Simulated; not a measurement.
# A two-dimensional sheet of TiO₂ of the 1H type: thickness against lattice constant

Aim: map the energy of a two-dimensional sheet of TiO₂ of the 1H type (3 atoms in the cell) over two coordinates, and find its wells, ridges and stiffness.

Program: an electronic-structure code. Level of theory: DFT PBE+D3(BJ), scalar-relativistic, plane waves, PAW. These are calculated values, not measurements.

19 further runs of the same task are left out: 1 for a known fault of the program, 18 set aside as unsound or not needed. Runs told in other sessions of the task aren't counted.

## Step 1: The system as given

It takes space group P-6m2 (No. 187, hexagonal). Conventional cell: a = 2.870 Å, b = 2.870 Å, c = 32.000 Å, α = 90.00°, β = 90.00°, γ = 120.00°. Ti (site symmetry -6m2) is surrounded by 6 O at 2.00 Å. Around O (site symmetry 3m) lie 3 Ti at 2.00 Å.

Coordinates:

```
Ti O
1.0
     2.86978    0.00000    0.00000
    -1.43489    2.48530    0.00000
     0.00000    0.00000   32.00000
Ti O
1 2
Direct
  0.00000 0.00000 0.50000
  0.33333 0.66667 0.53522
  0.33333 0.66667 0.46478
```

This sheet was relaxed beforehand with the same method; its gap on the mesh is 1.24 eV.

## Step 2: Setting up the map

Atoms count from 1 in the order of the input.

The lattice constant and the thickness of a sheet are varied, nothing relaxed.

The axes are (1) lattice constant a of the sheet (both vectors scaled alike): 7 values from 2.698 to 3.042 Å; (2) thickness: height of O2 above O3, all heights scaled alike: 7 values from 2.079 to 2.430 Å.

Nothing else is relaxed. Points are written as (first, second).

Of the runs on the grid, 8 are shown in the steps below; the others differ only in the two coordinates.

## Step 3: The run at (2.927 Å, 2.196 Å)

The sheet is isolated along c: the input cuts the Coulomb interaction between periodic copies.

The input, input.yaml:

```yaml
crystal:
  lattice:
    - [2.927, 0.0, 0.0]
    - [-1.4635, 2.5348563569, 0.0]
    - [0.0, 0.0, 32.0]
  atoms:
    - { symbol: Ti, position: [0.0, 0.0, 0.5] }
    - { symbol: O, position: [0.3333333333, 0.6666666667, 0.5343125] }
    - { symbol: O, position: [0.3333333333, 0.6666666667, 0.4656875] }
  periodic: [true, true, false]
basis:
  ecutwfc: 420
kpoints:
  mp_grid: { grid: [12, 12, 1] }
hamiltonian:
  xc: pbe
  pseudopotentials: { kind: paw, paw: { folder: soft_1 } }
  dispersion: d3bj
scf:
  occupations: { method: gaussian, width: 0.02 }
output:
  forces: true
  stress: true
  eigenvalues: true
```

Command:

```bash
> dft run input.yaml --threads 1 --pin off --max-ram 3072MiB --backend cpu --events-out ev --progress --plain --runs-dir out
```

The program printed, cut to the lines that bear on the results:

```text
Warning: RAYON_NUM_THREADS=1 ignored (pool sized by the plan → 1); use --threads N
[...]
Pseudopotentials: kind: paw
Pseudopotential: Ti, paw, valence charge 12, recommended cutoff 420 eV (normal), <dir>
Pseudopotential: O, paw, valence charge 6, recommended cutoff 420 eV (normal), <dir>
Functional definition: PBE
[...]
Crystal: 3 atoms, lattice volume = 237.425 Å³
Basis set: ecut = 420 eV, 4583 PW (Γ), exchange–correlation on 40×40×432 points (8 copies of the dense FFT grid, shifted against one another)
Bands: 16, of which v1, the nominal top of the filled ones, is band 12 counted from 1 (11 counted from 0)
Symmetry: 12 space group operations
Space group: P-6m2 (ITA 187), of the structure as read, at distance tolerance 6.2e-5 Å
k-points: 19 of 144 (time reversal used)
[...]
SCF iter   1: F=—  HF=-3641.711973 eV  |F-HF|=—  |Δ(HF+E_count)|=         —  Δρ=8.69e-2  dr2=2.02e1  ethr=3.10e-3  ⟨swp⟩=12.8  Hψ=2608  notcnv=0
[...]
SCF iter  11: F=-3637.338859 eV  HF=-3637.338859 eV  |F-HF|=5.83e-9  |Δ(HF+E_count)|=   3.74e-8  Δρ=2.95e-6  dr2=1.04e-8  ethr=4.17e-10  ⟨swp⟩=10.1  Hψ=1937  notcnv=0
[...]
SCF converged after 11 iterations
Free energy (F): -3637.338859 eV
[...]
E sigma→0 (E₀):  -3637.338859 eV
Fermi energy:    -7.749617 eV
[...]
--- Forces (eV/Å), atoms counted from 1 ---
  atom   1  Ti     0.00000000    -0.00000000     0.00000000
  atom   2  O      0.00000000    -0.00000000     0.69692799
  atom   3  O      0.00000000    -0.00000000    -0.69692799
[...]
--- 2D stress c σ (N/m, compression-positive) ---
       -4.127752       0.000000       0.000000
       -0.000000      -4.127752       0.000000
        0.000000       0.000000       0.000000
  P = ½ c Tr σ = -4.1278 N/m
--- Band table (eV; the first three rows and the last of 19) ---
  k-point 0: bands = ["-65.2405", "-41.4331", "-41.2595", "-41.2595", "-26.4003", "-24.4650", "-12.8337", "-11.5199", "-11.5199", "-10.0997", "-10.0997", "-8.4686", "-5.2513", "-4.3549", "-4.3549", "-4.1585"]
[...]
```

Run time: 9.6 s. Hardware: 1 thread of Arm Neoverse V1, shared host; peak memory 0.39 GiB.

Read from this run: gap on the mesh 1.03 eV; ionisation potential 8.27 eV; electron affinity 7.23 eV.

## Step 4: The run at (3.042 Å, 2.430 Å)

The input, input.yaml:

```yaml
crystal:
  lattice:
    - [3.042, 0.0, 0.0]
    - [-1.521, 2.6344492783, 0.0]
    - [0.0, 0.0, 32.0]
  atoms:
    - { symbol: Ti, position: [0.0, 0.0, 0.5] }
    - { symbol: O, position: [0.3333333333, 0.6666666667, 0.53796875] }
    - { symbol: O, position: [0.3333333333, 0.6666666667, 0.46203125] }
  periodic: [true, true, false]
basis:
  ecutwfc: 420
kpoints:
  mp_grid: { grid: [12, 12, 1] }
hamiltonian:
  xc: pbe
  pseudopotentials: { kind: paw, paw: { folder: soft_1 } }
  dispersion: d3bj
scf:
  occupations: { method: gaussian, width: 0.02 }
output:
  forces: true
  stress: true
  eigenvalues: true
```

Command:

```bash
> dft run input.yaml --threads 1 --pin off --max-ram 3072MiB --backend cpu --events-out ev --progress --plain --runs-dir out
```

The program printed, cut to the lines that bear on the results:

```text
[...]
SCF converged after 11 iterations
Free energy (F): -3636.762725 eV
[...]
E sigma→0 (E₀):  -3636.762725 eV
Fermi energy:    -8.134046 eV
[...]
--- Forces (eV/Å), atoms counted from 1 ---
  atom   1  Ti     0.00000000    -0.00000000     0.00000000
  atom   2  O     -0.00000000    -0.00000000    -2.49127491
  atom   3  O     -0.00000000    -0.00000000     2.49127491
[...]
--- 2D stress c σ (N/m, compression-positive) ---
      -12.404945       0.000000       0.000000
        0.000000     -12.404945       0.000000
        0.000000       0.000000       0.000000
  P = ½ c Tr σ = -12.4049 N/m
--- Band table (eV; the first three rows and the last of 19) ---
  k-point 0: bands = ["-65.7952", "-41.9088", "-41.8438", "-41.8438", "-25.7476", "-24.5429", "-12.3831", "-10.9195", "-10.9195", "-9.8810", "-9.8810", "-8.8167", "-6.1110", "-5.2881", "-5.2881", "-5.2148"]
[...]
```

Wall time 10 s (1 thread of Arm Neoverse V1, shared host); peak memory 0.41 GiB.

From the log: gap on the mesh 1.12 eV; ionisation potential 8.69 eV; electron affinity 7.57 eV.

## Step 5: Grid point (2.812 Å, 2.137 Å)

The input, input.yaml:

```yaml
crystal:
  lattice:
    - [2.812, 0.0, 0.0]
    - [-1.406, 2.4352634354, 0.0]
    - [0.0, 0.0, 32.0]
  atoms:
    - { symbol: Ti, position: [0.0, 0.0, 0.5] }
    - { symbol: O, position: [0.3333333333, 0.6666666667, 0.533390625] }
    - { symbol: O, position: [0.3333333333, 0.6666666667, 0.466609375] }
  periodic: [true, true, false]
basis:
  ecutwfc: 420
kpoints:
  mp_grid: { grid: [12, 12, 1] }
hamiltonian:
  xc: pbe
  pseudopotentials: { kind: paw, paw: { folder: soft_1 } }
  dispersion: d3bj
scf:
  occupations: { method: gaussian, width: 0.02 }
output:
  forces: true
  stress: true
  eigenvalues: true
```

Command:

```bash
> dft run input.yaml --threads 1 --pin off --max-ram 3072MiB --backend cpu --events-out ev --progress --plain --runs-dir out
```

The program printed, cut to the lines that bear on the results:

```text
Warning: RAYON_NUM_THREADS=1 ignored (pool sized by the plan → 1); use --threads N
[...]
[... 4 set-up lines as earlier in the session ...]
[...]
Crystal: 3 atoms, lattice volume = 219.135 Å³
Basis set: ecut = 420 eV, 4319 PW (Γ), exchange–correlation on 40×40×432 points (8 copies of the dense FFT grid, shifted against one another)
Bands: 16, of which v1, the nominal top of the filled ones, is band 12 counted from 1 (11 counted from 0)
[... 1 set-up line as earlier in the session ...]
Space group: P-6m2 (ITA 187), of the structure as read, at distance tolerance 6.0e-5 Å
k-points: 19 of 144 (time reversal used)
[...]
SCF iter   1: F=—  HF=-3641.338395 eV  |F-HF|=—  |Δ(HF+E_count)|=         —  Δρ=8.91e-2  dr2=1.82e1  ethr=3.10e-3  ⟨swp⟩=14.3  Hψ=2803  notcnv=0
[...]
SCF iter   9: F=-3637.196753 eV  HF=-3637.196753 eV  |F-HF|=1.00e-8  |Δ(HF+E_count)|=   3.17e-7  Δρ=4.46e-6  dr2=2.29e-8  ethr=4.17e-10  ⟨swp⟩=12.5  Hψ=2299  notcnv=0
[...]
SCF converged after 9 iterations
Free energy (F): -3637.196753 eV
[...]
E sigma→0 (E₀):  -3637.196753 eV
Fermi energy:    -7.714277 eV
[...]
--- Forces (eV/Å), atoms counted from 1 ---
  atom   1  Ti     0.00000000     0.00000000     0.00000000
  atom   2  O      0.00000000     0.00000000     2.36509986
  atom   3  O      0.00000000     0.00000000    -2.36509986
[...]
--- 2D stress c σ (N/m, compression-positive) ---
        8.154239       0.000000       0.000000
        0.000000       8.154239       0.000000
        0.000000       0.000000       0.000000
  P = ½ c Tr σ = 8.1542 N/m
--- Band table (eV; the first three rows and the last of 19) ---
  k-point 0: bands = ["-64.9170", "-41.1926", "-40.8617", "-40.8617", "-26.8490", "-24.5589", "-13.3171", "-11.7990", "-11.7990", "-10.2302", "-10.2302", "-8.6031", "-4.8665", "-3.7648", "-3.7648", "-3.5606"]
[...]
```

Run time: 8.6 s. Hardware: 1 thread of Arm Neoverse V1, shared host; peak memory 0.38 GiB.

Read from this run: gap on the mesh 1.17 eV; ionisation potential 8.30 eV; electron affinity 7.13 eV.

## Step 6: Point (2.755 Å, 2.430 Å)

The input, input.yaml:

```yaml
crystal:
  lattice:
    - [2.755, 0.0, 0.0]
    - [-1.3775, 2.3858999874, 0.0]
    - [0.0, 0.0, 32.0]
  atoms:
    - { symbol: Ti, position: [0.0, 0.0, 0.5] }
    - { symbol: O, position: [0.3333333333, 0.6666666667, 0.53796875] }
    - { symbol: O, position: [0.3333333333, 0.6666666667, 0.46203125] }
  periodic: [true, true, false]
basis:
  ecutwfc: 420
kpoints:
  mp_grid: { grid: [12, 12, 1] }
hamiltonian:
  xc: pbe
  pseudopotentials: { kind: paw, paw: { folder: soft_1 } }
  dispersion: d3bj
scf:
  occupations: { method: gaussian, width: 0.02 }
output:
  forces: true
  stress: true
  eigenvalues: true
```

Command:

```bash
> dft run input.yaml --threads 1 --pin off --max-ram 3072MiB --backend cpu --events-out ev --progress --plain --runs-dir out
```

The program printed, cut to the lines that bear on the results:

```text
Warning: RAYON_NUM_THREADS=1 ignored (pool sized by the plan → 1); use --threads N
[...]
[... 4 set-up lines as earlier in the session ...]
[...]
Crystal: 3 atoms, lattice volume = 210.341 Å³
Basis set: ecut = 420 eV, 4121 PW (Γ), exchange–correlation on 40×40×432 points (8 copies of the dense FFT grid, shifted against one another)
Bands: 16, of which v1, the nominal top of the filled ones, is band 12 counted from 1 (11 counted from 0)
[... 1 set-up line as earlier in the session ...]
Space group: P-6m2 (ITA 187), of the structure as read, at distance tolerance 5.9e-5 Å
k-points: 19 of 144 (time reversal used)
[...]
SCF iter   1: F=—  HF=-3640.581606 eV  |F-HF|=—  |Δ(HF+E_count)|=         —  Δρ=8.54e-2  dr2=1.75e1  ethr=3.10e-3  ⟨swp⟩=13.3  Hψ=2747  notcnv=0
[...]
SCF iter  10: F=-3637.065225 eV  HF=-3637.065225 eV  |F-HF|=3.85e-8  |Δ(HF+E_count)|=   8.09e-8  Δρ=4.55e-6  dr2=4.17e-8  ethr=4.17e-10  ⟨swp⟩=8.3  Hψ=2189  notcnv=0
[...]
SCF converged after 10 iterations
Free energy (F): -3637.065225 eV
[...]
E sigma→0 (E₀):  -3637.065225 eV
Fermi energy:    -8.395238 eV
[...]
--- Forces (eV/Å), atoms counted from 1 ---
  atom   1  Ti     0.00000000    -0.00000000     0.00000000
  atom   2  O     -0.00000000    -0.00000000    -1.91814170
  atom   3  O      0.00000000    -0.00000000     1.91814170
[...]
--- 2D stress c σ (N/m, compression-positive) ---
        9.406476       0.000000       0.000000
        0.000000       9.406476       0.000000
        0.000000       0.000000       0.000000
  P = ½ c Tr σ = 9.4065 N/m
--- Band table (eV; the first three rows and the last of 19) ---
  k-point 0: bands = ["-65.2846", "-41.5049", "-41.1476", "-41.1476", "-26.6048", "-25.1021", "-13.3442", "-11.0749", "-11.0749", "-9.9234", "-9.9234", "-9.5472", "-6.0066", "-4.7212", "-4.7212", "-4.2219"]
[...]
```

Wall time 8 s (1 thread of Arm Neoverse V1, shared host); peak memory 0.38 GiB.

From the log: gap on the mesh 1.53 eV; ionisation potential 9.16 eV; electron affinity 7.63 eV.

(Part 1 of 2 ends here.)
